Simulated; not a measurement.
# Sc3CoC4: a trial structure relaxed

Aim: relax Sc3CoC4 from this start, VCu3S4 type (P-43m, No. 215), and see where it ends.

Program: an electronic-structure code. Level of theory: DFT PBE, scalar-relativistic, plane waves, PAW. These are calculated values, not measurements.

### 1 The structure to begin with

Symmetry: P-43m, No. 215, cubic system. Conventional cell: a = 4.566 Å, b = 4.566 Å, c = 4.566 Å, α = 90.00°, β = 90.00°, γ = 90.00°. Around Sc (site symmetry -42m) lie 4 C at 1.94 Å. Around Co (site symmetry -43m) lie 4 C at 1.86 Å. C (site symmetry 3m) is surrounded by 1 Co at 1.86 Å and 3 Sc at 1.94 Å.

Coordinates:

```cif
data_structure
_symmetry_space_group_name_H-M 'P-43m'
_symmetry_Int_Tables_number 215
_cell_length_a 4.5663
_cell_length_b 4.5663
_cell_length_c 4.5663
_cell_angle_alpha 90.000
_cell_angle_beta 90.000
_cell_angle_gamma 90.000
_cell_volume 95.21
loop_
_atom_site_label
_atom_site_type_symbol
_atom_site_symmetry_multiplicity
_atom_site_Wyckoff_symbol
_atom_site_fract_x
_atom_site_fract_y
_atom_site_fract_z
_atom_site_occupancy
Sc1 Sc 3 d 0.50000 0.00000 0.00000 1
Co1 Co 1 a 0.00000 0.00000 0.00000 1
C1 C 4 e 0.23500 0.23500 0.23500 1
```

### 2 A first look at the start

input.yaml

```yaml
crystal:
  lattice:
    - [4.5663123978, 0.0, 0.0]
    - [0.0, 4.5663123978, 0.0]
    - [0.0, 0.0, 4.5663123978]
  atoms:
    - { symbol: Sc, position: [0.5, 0.0, 0.0] }
    - { symbol: Sc, position: [0.0, 0.5, 0.0] }
    - { symbol: Sc, position: [0.0, 0.0, 0.5] }
    - { symbol: Co, position: [0.0, 0.0, 0.0], spin: 3.0 }
    - { symbol: C, position: [0.235, 0.235, 0.235] }
    - { symbol: C, position: [0.235, 0.765, 0.765] }
    - { symbol: C, position: [0.765, 0.765, 0.235] }
    - { symbol: C, position: [0.765, 0.235, 0.765] }
basis:
  ecutwfc: 420
kpoints:
  mp_grid: { grid: [4, 4, 4] }
hamiltonian:
  xc: pbe
scf:
  occupations: { method: gaussian, width: 0.1 }
  lower_state_search: "off"
output:
  forces: true
  stress: true
  eigenvalues: true
  populations: true
magnetization:
  spin_polarized: true
```

Launch:

```sh
$ dft run input.yaml --threads 1 --pin off --max-ram 2560MiB --backend cpu --events-out ev --progress --plain --runs-dir out
```

The program printed, shortened:

```text
[...]
SCF converged after 18 iterations
Magnetization: 2.4885 μB (34.2443 up, 31.7557 down)
Absolute magnetization: 2.5686 μB (∫|ρ↑−ρ↓|, with the PAW one-centre terms)
Spin contamination: 0.0345 ħ² per cell (⟨S²⟩ above its minimum at these occupations)
[...]
Free energy (F): -12520.982644 eV
[...]
E sigma→0 (E₀):  -12520.973492 eV
Entropy (-TS):   -0.018305 eV (-2.288 meV/atom)
Fermi energy:    10.771831 eV
[...]
--- Forces (eV/Å), atoms counted from 1 ---
  atom   1  Sc     0.00000000    -0.00000000     0.00000000
  atom   2  Sc    -0.00000000    -0.00000000    -0.00000000
  atom   3  Sc    -0.00000000    -0.00000000    -0.00000000
  atom   4  Co    -0.00000000     0.00000000     0.00000000
  atom   5  C      0.49533350     0.49533350     0.49533350
  atom   6  C      0.49533350    -0.49533350    -0.49533350
  atom   7  C     -0.49533350    -0.49533350     0.49533350
  atom   8  C     -0.49533350     0.49533350    -0.49533350
[...]
--- Stress (GPa, compression-positive) ---
       77.645592      -0.000000      -0.000000
       -0.000000      77.645592       0.000000
        0.000000       0.000000      77.645592
  P = ⅓ Tr σ = 77.6456 GPa (776.456 kbar)
--- Band table (eV; the first three rows and the last of 20) ---
[...]
--- Löwdin populations: 8 sites ---
  site symbol       q [e]    m [muB]
     0     Sc     10.5113     0.1861
     1     Sc     10.5113     0.1861
     2     Sc     10.5113     0.1861
     3     Co     16.1796     0.1964
     4      C      4.5161     0.4340
     5      C      4.5161     0.4340
     6      C      4.5161     0.4340
     7      C      4.5161     0.4340
  spilling = 0.003361 (of n_electrons = 66.000000)
```

Run time: 15 s. Hardware: 1 thread of Arm Neoverse V1, shared host; peak memory 0.36 GiB.

By site:

```tsv
atom	moment in the atom's sphere (μB)	Löwdin electrons
Sc1	0.11	10.51
Sc2	0.11	10.51
Sc3	0.11	10.51
Co4	0.22	16.18
C5	0.28	4.52
C6	0.28	4.52
C7	0.28	4.52
C8	0.28	4.52
```

The Löwdin counts miss 0.22 of the 66 electrons, which the atomic orbitals do not span, so they are no charges.

The probe gives pressure 77.6 GPa, largest force 0.86 eV/Å, gap on this mesh none (metal). Stress or forces are large, so a loose relaxation on a coarse mesh comes first.

### 3 Coarse relaxation

input.yaml

```yaml
crystal:
  lattice:
    - [4.5663123978, 0.0, 0.0]
    - [0.0, 4.5663123978, 0.0]
    - [0.0, 0.0, 4.5663123978]
  atoms:
    - { symbol: Sc, position: [0.5, 0.0, 0.0], spin: 0.12 }
    - { symbol: Sc, position: [0.0, 0.5, 0.0], spin: 0.12 }
    - { symbol: Sc, position: [0.0, 0.0, 0.5], spin: 0.12 }
    - { symbol: Co, position: [0.0, 0.0, 0.0], spin: 0.24 }
    - { symbol: C, position: [0.235, 0.235, 0.235], spin: 0.31 }
    - { symbol: C, position: [0.235, 0.765, 0.765], spin: 0.31 }
    - { symbol: C, position: [0.765, 0.765, 0.235], spin: 0.31 }
    - { symbol: C, position: [0.765, 0.235, 0.765], spin: 0.31 }
basis:
  ecutwfc: 420
kpoints:
  mp_grid: { grid: [4, 4, 4] }
hamiltonian:
  xc: pbe
scf:
  occupations: { method: gaussian, width: 0.1 }
  lower_state_search: "off"
output:
  forces: true
  stress: true
  eigenvalues: true
  populations: true
magnetization:
  spin_polarized: true
relax:
  adjacent_minimum: "off"
  f_tol: 0.04
  max_steps: 70
  cell: { stress_tol: 0.4 }
```

Launch:

```sh
$ dft run input.yaml --threads 1 --pin off --max-ram 2560MiB --backend cpu --events-out ev --progress --plain --runs-dir out
```

The program printed:

```text
Warning: RAYON_NUM_THREADS=1 ignored (pool sized by the plan → 1); use --threads N
Engine: dft, aarch64-unknown-linux-gnu
Pseudopotentials: kind: paw
Pseudopotential: Sc, paw, valence charge 11, recommended cutoff 420 eV (normal), Sc.paw
Pseudopotential: Co, paw, valence charge 17, recommended cutoff 420 eV (normal), Co.paw
Pseudopotential: C, paw, valence charge 4, recommended cutoff 420 eV (normal), C.paw
Functional definition: PBE
  parameter kappa = 0.804
  parameter beta = 0.06672455060314922
  exchange = pbe_x(kappa = kappa, mu = beta*pi^2/3)
  correlation = pbe_c(beta = beta)
Crystal: 8 atoms, lattice volume = 95.213 Å³
Basis set: ecut = 420 eV, 1863 PW (Γ), exchange–correlation on 64×64×64 points (8 copies of the dense FFT grid, shifted against one another)
Bands: 42, of which v1, the nominal top of the filled ones, is band 33 counted from 1 (32 counted from 0)
Symmetry: 24 space group operations
Space group: P-43m (ITA 215), of the structure as read, at distance tolerance 4.6e-5 Å
Magnetic group: BNS 215.70 (UNI 1572), of the structure as read, at distance tolerance 4.6e-5 Å
k-points: 10 of 64 (time reversal used)
Non-local potential: Sc, projectors of the file, l = 0: 3, l = 1: 2, l = 2: 3, l = 3: 1
Non-local potential: Co, projectors of the file, l = 0: 3, l = 1: 2, l = 2: 3, l = 3: 1
Non-local potential: C, projectors of the file, l = 0: 2, l = 1: 2, l = 2: 1
PAW form: soft (Blöchl's): semilocal exchange-correlation on the pseudo side does not see the compensation charge
PAW one-centre angular grid: Sc, 590 points (default); XC on 64 Gauss nodes
PAW one-centre angular grid: Co, 590 points (default); XC on 64 Gauss nodes
PAW one-centre angular grid: C, 110 points (default); XC on 64 Gauss nodes
Initial density: superposition of atomic densities (chi_scale 0.1, normalization cell, long waves kept (reshape's long-wave potential 0.00 eV rms))
Starting moments: Σ|m| = 1.84 μB on 8 of 8 sites
Initial wavefunctions: pseudopotential atomic-orbital guess
Functional: x = pbe(κ = 0.804, μ = 0.2195149727645171), c = pbe(β = 0.06672455060314922)
SCF iter   1: F=—  HF=-12526.334127 eV  |F-HF|=—  |Δ(HF+E_count)|=         —  Δρ=7.89e-2 (↑7.89e-2 ↓7.77e-2)  dr2=2.20e1  dr2_m=3.49e-2  M=1.358 μB ∫|m|=1.369 μB  β_m=0.30  ethr=3.10e-3  ⟨swp⟩=5.5  Hψ=3076  notcnv=0
preconditioner: auto → Kerker (q_TF=auto, 2.567 Å⁻¹)  [metal: Δε(μ)=0.010 eV  Ē_g=14.711 eV  σ=0.100 eV  W_gap=0.05  n_scr=26 (ndim 8)  ℏωp=27.4 eV  f_vac=0.000  D(μ)=6.78/eV (n_scr^D=80)]
spin=Collinear: Kerker preconditioning applied to the charge; magnetization (m = ρ↑ − ρ↓) channel mixes plain (no charge-response kernel on spin).
SCF iter   2: F=—  HF=-12524.800677 eV  |F-HF|=—  |Δ(HF+E_count)|=    1.53e0  Δρ=7.77e-2 (↑7.41e-2 ↓7.77e-2)  dr2=2.48e1  dr2_m=5.27e-2  M=1.906 μB ∫|m|=1.907 μB  β_m=0.30  ethr=3.10e-3  ⟨swp⟩=2.7  Hψ=1854  notcnv=0  defer=42
SCF iter   3: F=—  HF=-12523.134852 eV  |F-HF|=—  |Δ(HF+E_count)|=    1.67e0  Δρ=3.55e-2 (↑3.55e-2 ↓3.15e-2)  dr2=6.47e0  dr2_m=2.24e-2  M=1.801 μB ∫|m|=1.814 μB  β_m=0.30  ethr=3.10e-3  ⟨swp⟩=2.5  Hψ=1822  notcnv=0  defer=39
SCF iter   4: F=—  HF=-12521.170860 eV  |F-HF|=—  |Δ(HF+E_count)|=    1.96e0  Δρ=1.83e-2 (↑1.74e-2 ↓1.83e-2)  dr2=2.01e0  dr2_m=1.94e-2  M=2.073 μB ∫|m|=2.074 μB  β_m=1.00  ethr=3.10e-3  ⟨swp⟩=3.1  Hψ=1607  notcnv=0  defer=42
SCF iter   5: F=—  HF=-12520.925140 eV  |F-HF|=—  |Δ(HF+E_count)|=   2.46e-1  Δρ=9.06e-3 (↑7.87e-3 ↓9.06e-3)  dr2=1.82e-1  dr2_m=6.99e-3  M=2.232 μB ∫|m|=2.253 μB  β_m=1.00  ethr=3.04e-3  ⟨swp⟩=2.0  Hψ=1135  notcnv=0  defer=42
SCF iter   6: F=—  HF=-12520.950110 eV  |F-HF|=—  |Δ(HF+E_count)|=   2.50e-2  Δρ=8.75e-3 (↑8.20e-3 ↓8.75e-3)  dr2=2.21e-1  dr2_m=2.25e-3  M=2.313 μB ∫|m|=2.356 μB  β_m=1.00  ethr=2.76e-4  ⟨swp⟩=2.0  Hψ=1377  notcnv=0  defer=43
SCF iter   7: F=—  HF=-12520.978170 eV  |F-HF|=—  |Δ(HF+E_count)|=   2.81e-2  Δρ=4.39e-3 (↑4.11e-3 ↓4.39e-3)  dr2=7.13e-2  dr2_m=8.05e-4  M=2.366 μB ∫|m|=2.423 μB  β_m=0.30  ethr=2.76e-4  ⟨swp⟩=2.0  Hψ=1594  notcnv=0  defer=43
Mixer restart at iter 7: flushing history
spin-set hold released at iteration 7 (site moments contracting): the magnetisation degrees of freedom join the quasi-Newton model from the next iteration; the mixer history was flushed
SCF iter   8: F=—  HF=-12520.979024 eV  |F-HF|=—  |Δ(HF+E_count)|=   8.54e-4  Δρ=4.56e-3 (↑4.56e-3 ↓3.73e-3)  dr2=3.63e-2  dr2_m=1.24e-3  M=2.416 μB ∫|m|=2.471 μB  β_m=0.26  ethr=1.08e-4  ⟨swp⟩=2.0  Hψ=1091  notcnv=0  defer=43
SCF iter   9: F=—  HF=-12520.977225 eV  |F-HF|=—  |Δ(HF+E_count)|=   1.80e-3  Δρ=2.15e-3 (↑1.86e-3 ↓2.15e-3)  dr2=1.56e-2  dr2_m=7.18e-4  M=2.399 μB ∫|m|=2.459 μB  β_m=0.18  ethr=5.50e-5  ⟨swp⟩=2.0  Hψ=1164  notcnv=0  defer=43
SCF iter  10: F=—  HF=-12520.978487 eV  |F-HF|=—  |Δ(HF+E_count)|=   1.26e-3  Δρ=1.45e-3 (↑1.45e-3 ↓1.14e-3)  dr2=3.72e-3  dr2_m=6.42e-4  M=2.425 μB ∫|m|=2.486 μB  β_m=0.35  ethr=2.37e-5  ⟨swp⟩=1.1  Hψ=822  notcnv=0  defer=43
SCF iter  11: F=—  HF=-12520.981298 eV  |F-HF|=—  |Δ(HF+E_count)|=   2.81e-3  Δρ=8.05e-4 (↑6.49e-4 ↓8.05e-4)  dr2=1.76e-3  dr2_m=1.94e-4  M=2.451 μB ∫|m|=2.521 μB  β_m=0.73  ethr=5.63e-6  ⟨swp⟩=2.0  Hψ=1107  notcnv=0  defer=43
SCF iter  12: F=—  HF=-12520.982558 eV  |F-HF|=—  |Δ(HF+E_count)|=   1.26e-3  Δρ=2.83e-4 (↑1.93e-4 ↓2.83e-4)  dr2=2.16e-4  dr2_m=5.88e-6  M=2.482 μB ∫|m|=2.560 μB  β_m=0.86  ethr=2.66e-6  ⟨swp⟩=2.0  Hψ=1113  notcnv=0  defer=43
SCF iter  13: F=—  HF=-12520.982640 eV  |F-HF|=—  |Δ(HF+E_count)|=   8.20e-5  Δρ=5.46e-5 (↑4.42e-5 ↓5.46e-5)  dr2=9.65e-6  dr2_m=2.33e-7  M=2.489 μB ∫|m|=2.569 μB  β_m=0.87  ethr=3.27e-7  ⟨swp⟩=2.0  Hψ=1075  notcnv=0  defer=43
SCF iter  14: F=—  HF=-12520.982644 eV  |F-HF|=—  |Δ(HF+E_count)|=   4.55e-6  Δρ=7.28e-5 (↑7.28e-5 ↓7.03e-5)  dr2=1.59e-5  dr2_m=1.18e-7  M=2.490 μB ∫|m|=2.570 μB  β_m=0.87  ethr=1.46e-8  ⟨swp⟩=2.0  Hψ=1159  notcnv=0  defer=43
SCF iter  15: F=—  HF=-12520.982644 eV  |F-HF|=—  |Δ(HF+E_count)|=   3.84e-7  Δρ=2.37e-5 (↑2.37e-5 ↓2.12e-5)  dr2=1.48e-6  dr2_m=4.84e-8  M=2.489 μB ∫|m|=2.569 μB  β_m=0.93  ethr=1.46e-8  ⟨swp⟩=1.4  Hψ=810  notcnv=0  defer=43
SCF iter  16: F=—  HF=-12520.982644 eV  |F-HF|=—  |Δ(HF+E_count)|=   4.98e-8  Δρ=1.13e-5 (↑1.13e-5 ↓9.66e-6)  dr2=3.28e-7  dr2_m=5.86e-9  M=2.489 μB ∫|m|=2.568 μB  β_m=0.97  ethr=2.24e-9  ⟨swp⟩=2.0  Hψ=1003  notcnv=0  defer=43
SCF iter  17: F=-12520.982644 eV  HF=-12520.982644 eV  |F-HF|=2.29e-8  |Δ(HF+E_count)|=   4.76e-9  Δρ=3.65e-6 (↑3.65e-6 ↓2.57e-6)  dr2=2.85e-8  dr2_m=8.18e-10  M=2.489 μB ∫|m|=2.568 μB  ethr=1.52e-10  ⟨swp⟩=10.2  Hψ=2774  notcnv=0
SCF 1 converged in 17 iterations: F = -12520.982644 eV  dr2 = 2.85e-8
relax step   1: F+E_penalty+E_count = -12520.98264394 eV  Δ(F+E_penalty+E_count) = +0.000e0 eV  max|allowed force component| = 4.953e-1 eV/Å  Δτ_max = 0.0000 Å  P = +77.646 GPa  Ω = 95.213 Å³  (17 SCF iters, dr2 threshold 1.00e-7 eV, accepted)
[... from here on, the SCF cycles and remarks between the steps are left out ...]
relax step   2: F+E_penalty+E_count = -12526.37182699 eV  Δ(F+E_penalty+E_count) = -5.389e0 eV  max|allowed force component| = 5.356e-1 eV/Å  Δτ_max = 0.0623 Å  P = +43.134 GPa  Ω = 109.821 Å³  energy of the carried Pulay correction = -2.305e-2 eV  (13 SCF iters, dr2 threshold 8.00e-7 eV, accepted)
relax step   3: F+E_penalty+E_count = -12530.07724376 eV  Δ(F+E_penalty+E_count) = -3.705e0 eV  max|allowed force component| = 1.043e0 eV/Å  Δτ_max = 0.0927 Å  P = +20.127 GPa  Ω = 126.006 Å³  energy of the carried Pulay correction = -4.506e-2 eV  (16 SCF iters, dr2 threshold 8.00e-7 eV, accepted)
relax step   4: F+E_penalty+E_count = -12532.26762093 eV  Δ(F+E_penalty+E_count) = -2.190e0 eV  max|allowed force component| = 3.405e-1 eV/Å  Δτ_max = 0.1430 Å  P = +5.830 GPa  Ω = 143.515 Å³  energy of the carried Pulay correction = -6.558e-2 eV  (14 SCF iters, dr2 threshold 8.00e-7 eV, accepted)
relax step   5: F+E_penalty+E_count = -12532.43664976 eV  Δ(F+E_penalty+E_count) = -1.690e-1 eV  max|allowed force component| = 3.824e-1 eV/Å  Δτ_max = 0.0699 Å  P = +0.737 GPa  Ω = 152.404 Å³  energy of the carried Pulay correction = -7.492e-2 eV  (15 SCF iters, dr2 threshold 8.00e-7 eV, accepted)
relax step   6: F+E_penalty+E_count = -12532.46734086 eV  Δ(F+E_penalty+E_count) = -3.069e-2 eV  max|allowed force component| = 8.937e-2 eV/Å  Δτ_max = 0.0267 Å  P = -0.760 GPa  Ω = 152.129 Å³  energy of the carried Pulay correction = -7.464e-2 eV  (14 SCF iters, dr2 threshold 8.00e-7 eV, accepted)
relax step   7: F+E_penalty+E_count = -12532.47048939 eV  Δ(F+E_penalty+E_count) = -3.149e-3 eV  max|allowed force component| = 9.340e-3 eV/Å  Δτ_max = 0.0036 Å  P = +0.235 GPa  Ω = 151.394 Å³  energy of the carried Pulay correction = -7.389e-2 eV  (12 SCF iters, dr2 threshold 8.00e-7 eV, accepted)
relax step   8: F+E_penalty+E_count = -12533.36771617 eV  Δ(F+E_penalty+E_count) = -8.972e-1 eV  max|allowed force component| = 5.813e-2 eV/Å  Δτ_max = 0.0000 Å  P = +7.227 GPa  Ω = 151.394 Å³  stress off target by 7.23e0 GPa  SCF on the basis re-selected at this cell (its energy is not comparable with the rows above)  (12 SCF iters)
relax step   9: F+E_penalty+E_count = -12533.61658319 eV  Δ(F+E_penalty+E_count) = -2.489e-1 eV  max|allowed force component| = 2.192e-2 eV/Å  Δτ_max = 0.0238 Å  P = +2.000 GPa  Ω = 161.006 Å³  energy of the carried Pulay correction = -1.329e-2 eV  (14 SCF iters, dr2 threshold 8.00e-7 eV, accepted)
relax step  10: F+E_penalty+E_count = -12533.62848125 eV  Δ(F+E_penalty+E_count) = -1.190e-2 eV  max|allowed force component| = 6.039e-3 eV/Å  Δτ_max = 0.0136 Å  P = -0.568 GPa  Ω = 166.876 Å³  energy of the carried Pulay correction = -2.480e-2 eV  (16 SCF iters, dr2 threshold 8.00e-7 eV, accepted)
relax step  11: F+E_penalty+E_count = -12533.63421167 eV  Δ(F+E_penalty+E_count) = -5.730e-3 eV  max|allowed force component| = 9.839e-4 eV/Å  Δτ_max = 0.0038 Å  P = -0.023 GPa  Ω = 165.467 Å³  energy of the carried Pulay correction = -2.176e-2 eV  (13 SCF iters, dr2 threshold 8.00e-7 eV, accepted)
relax step  12: F+E_penalty+E_count = -12533.65625337 eV  Δ(F+E_penalty+E_count) = -2.204e-2 eV  max|allowed force component| = 1.979e-3 eV/Å  Δτ_max = 0.0000 Å  P = -0.006 GPa  Ω = 165.467 Å³  stress off target by 5.82e-3 GPa  SCF on the basis re-selected at this cell (its energy is not comparable with the rows above)  (7 SCF iters)
basis re-selected at this cell: Δ(F+E_penalty+E_count) = -2.204e-2 eV, ΔP = +0.017 GPa vs the last step (what re-selecting the basis moved, of the pressure what is left beyond the Pulay correction that the steps carried, after the strain that the cell walked since its last selection, with what the two solves' SCF thresholds leave and, on support functions, any second-order correction that the steps lacked; it is no measure of the basis error at this ecutwfc). The dense FFT grid was sized anew with the basis: this SCF ran on 40×40×40 points, the steps before it on 36×36×36, so part of this shift can come from that change (see relax.cell in the input reference). This SCF's stress stands 5.82e-3 GPa from its target on what of the cell is left free (relax.cell.stress_tol is 4.00e-1 GPa) and its largest allowed force component is 1.98e-3 eV/Å (relax.f_tol is 4.00e-2 eV/Å): within both
SCF converged after 7 iterations
Magnetization: -0.0001 μB (33.0000 up, 33.0000 down)
Absolute magnetization: 0.0001 μB (∫|ρ↑−ρ↓|, with the PAW one-centre terms)
Spin contamination: 0.0000 ħ² per cell (⟨S²⟩ above its minimum at these occupations)
Per-site moments (μB) at R_I (Å): [(-2.3421356928594965e-6, 0.9280145148170786), (-2.342135692845375e-6, 0.9280145148170786), (-2.342135692920104e-6, 0.9280145148170786), (-3.3089228350139905e-5, 0.7341437194047994), (-4.885289930904346e-6, 0.7341437194047994), (-4.885289930873777e-6, 0.7341437194047994), (-4.885289930904345e-6, 0.7341437194047994), (-4.885289930873774e-6, 0.7341437194047994)]
Free energy (F): -12533.656253 eV
Harris-Foulkes:  -12533.656253 eV  (|F-HF|=7.17e-8)
Internal energy: -12533.625558 eV  (E = F + TS)
E sigma→0 (E₀):  -12533.640906 eV
Entropy (-TS):   -0.030695 eV (-3.837 meV/atom)
Fermi energy:    5.448797 eV
--- Per-component energies (eV) ---
  E_band       = -1135.472372
  E_kinetic    = 1588.948121
  E_local      = -10605.737051  (includes V_loc(G=0)·N_el)
  E_nonlocal   = 797.910316
  E_hartree    = 4382.714110
  E_xc         = -664.600297
  E_vxc        = -830.944040  (∫ρ·V_xc dr)
  E_paw        = -4769.903483  (= ΣΔE_a)
  E_vpaw       = -851.079145  (= ΣTr[D̂ρ^β])
  E_aug_tail   = 0.000109  (compensation charges beyond the density's cutoff)
  E_ewald      = -3262.957382
  E_smearing   = -0.030695  (= −TS)
  E_closure    = -0.000000  (closes the sum)
  Σ components = -12533.656253   (vs F -12533.656253, Δ=0.00e0)
--- Forces (eV/Å), atoms counted from 1 ---
  atom   1  Sc     0.00000000     0.00000000    -0.00000000
  atom   2  Sc     0.00000000     0.00000000     0.00000000
  atom   3  Sc    -0.00000000     0.00000000     0.00000000
  atom   4  Co     0.00000000     0.00000000     0.00000000
  atom   5  C     -0.00197872    -0.00197872    -0.00197872
  atom   6  C     -0.00197872     0.00197872     0.00197872
  atom   7  C      0.00197872     0.00197872    -0.00197872
  atom   8  C      0.00197872    -0.00197872     0.00197872
  max |Σ_I F_I| component: 2.04e-17 eV/Å
--- Stress (GPa, compression-positive) ---
       -0.005821       0.000000       0.000000
        0.000000      -0.005821      -0.000000
        0.000000      -0.000000      -0.005821
  P = ⅓ Tr σ = -0.0058 GPa (-0.058 kbar)
--- Band table (eV; the first three rows and the last of 20) ---
  k-point 0 ↑: bands = ["-91.1992", "-54.4729", "-54.4729", "-54.4729", "-43.6410", "-43.6332", "-43.6332", "-22.3646", "-22.3646", "-22.3646", "-22.3435", "-22.3435", "-22.3435", "-22.2250", "-22.2250", "-22.2250", "-5.8466", "-3.8261", "-3.8261", "-3.8261", "0.6661", "0.6661", "1.5131", "1.5131", "1.5131", "2.0265", "3.3706", "3.3706", "3.3706", "4.6776", "4.6776", "4.8633", "4.8633", "4.8633", "6.6031", "6.6031", "6.6031", "7.9789", "7.9789", "8.0557", "8.0557", "8.0557"]
[... 3 lines left out ...]
--- Relaxed structure (10 steps of the walk, 10 accepted, 2 SCFs on fresh bases) ---
  F+E_penalty+E_count = -12533.65625337 eV   max|allowed force component| = 1.979e-3 eV/Å   (the final SCF, on the basis selected at the relaxed cell)
  cell:  # Å, volume = 165.4667 Å³
    - [5.489972392873041, -4.670380115139047e-33, -4.020378604066009e-33]
    - [-9.806193300171675e-33, 5.489972392873041, -1.0817306366132628e-32]
    - [-4.084576300523083e-33, -8.313597470073389e-33, 5.489972392873041]
  atoms:
    - { symbol: Sc, position: [0.5, -8.666375807924775e-19, 2.849219443701292e-19] }
    - { symbol: Sc, position: [-1.2465335066193187e-18, 0.5, 2.8492194437013045e-19] }
    - { symbol: Sc, position: [-1.2465335066193188e-18, -8.666375807924778e-19, 0.5] }
    - { symbol: Co, position: [-1.2465335066193177e-18, -8.666375807924781e-19, 2.8492194437012978e-19] }
    - { symbol: C, position: [0.18716573624965915, 0.18716573624965915, 0.18716573624965915] }
    - { symbol: C, position: [0.18716573624965915, 0.812834263750341, 0.812834263750341] }
    - { symbol: C, position: [0.812834263750341, 0.812834263750341, 0.18716573624965915] }
    - { symbol: C, position: [0.812834263750341, 0.18716573624965915, 0.812834263750341] }
--- Löwdin populations: 8 sites ---
  site symbol       q [e]    m [muB]
     0     Sc     10.0479    -0.0000
     1     Sc     10.0479    -0.0000
     2     Sc     10.0479    -0.0000
     3     Co     16.1239    -0.0000
     4      C      4.8671    -0.0000
     5      C      4.8671    -0.0000
     6      C      4.8671    -0.0000
     7      C      4.8671    -0.0000
  spilling = 0.003998 (of n_electrons = 66.000000)
```

It took 3.4 min on 1 thread of Arm Neoverse V1, shared host; peak memory 0.47 GiB.

Step by step:

```csv
step,energy from step 1 (eV/cell),largest force component (eV/Å),pressure (GPa),volume (Å³)
1,0.0000,0.4953,77.65,95.21
2,-5.3892,0.5356,43.13,109.82
3,-9.0946,1.0428,20.13,126.01
4,-11.2850,0.3405,5.83,143.52
5,-11.4540,0.3824,0.74,152.40
6,-11.4847,0.0894,-0.76,152.13
7,-11.4878,0.0093,0.23,151.39
8,-12.3851,0.0581,7.23,151.39
9,-12.6339,0.0219,2.00,161.01
10,-12.6458,0.0060,-0.57,166.88
11,-12.6516,0.0010,-0.02,165.47
12,-12.6736,0.0020,-0.01,165.47
```

Step 1 is the start. Steps 8, 12 each repeat the geometry before them on a plane-wave basis chosen anew, so the energy can jump there without any move.

|  | before | after | change |
| --- | --- | --- | --- |
| a (Å) | 4.566 | 5.490 | +20.2 % |
| b (Å) | 4.566 | 5.490 | +20.2 % |
| c (Å) | 4.566 | 5.490 | +20.2 % |
| volume (Å³/atom) | 11.90 | 20.68 | +73.8 % |
| shortest distance (Å) | 1.859 | 1.780 | -4.2 % |
| space group (0.01 Å) | P-43m | P-43m | same |

The run keeps the 24 symmetry operations of the start, so it could not have lowered the symmetry.

Site by site:

```tsv
atom	Löwdin electrons
Sc1	10.05
Sc2	10.05
Sc3	10.05
Co4	16.12
C5	4.87
C6	4.87
C7	4.87
C8	4.87
```

The Löwdin counts miss 0.26 of the 66 electrons, which the atomic orbitals do not span, so they are no charges.

(Part 1 of 2 ends here.)
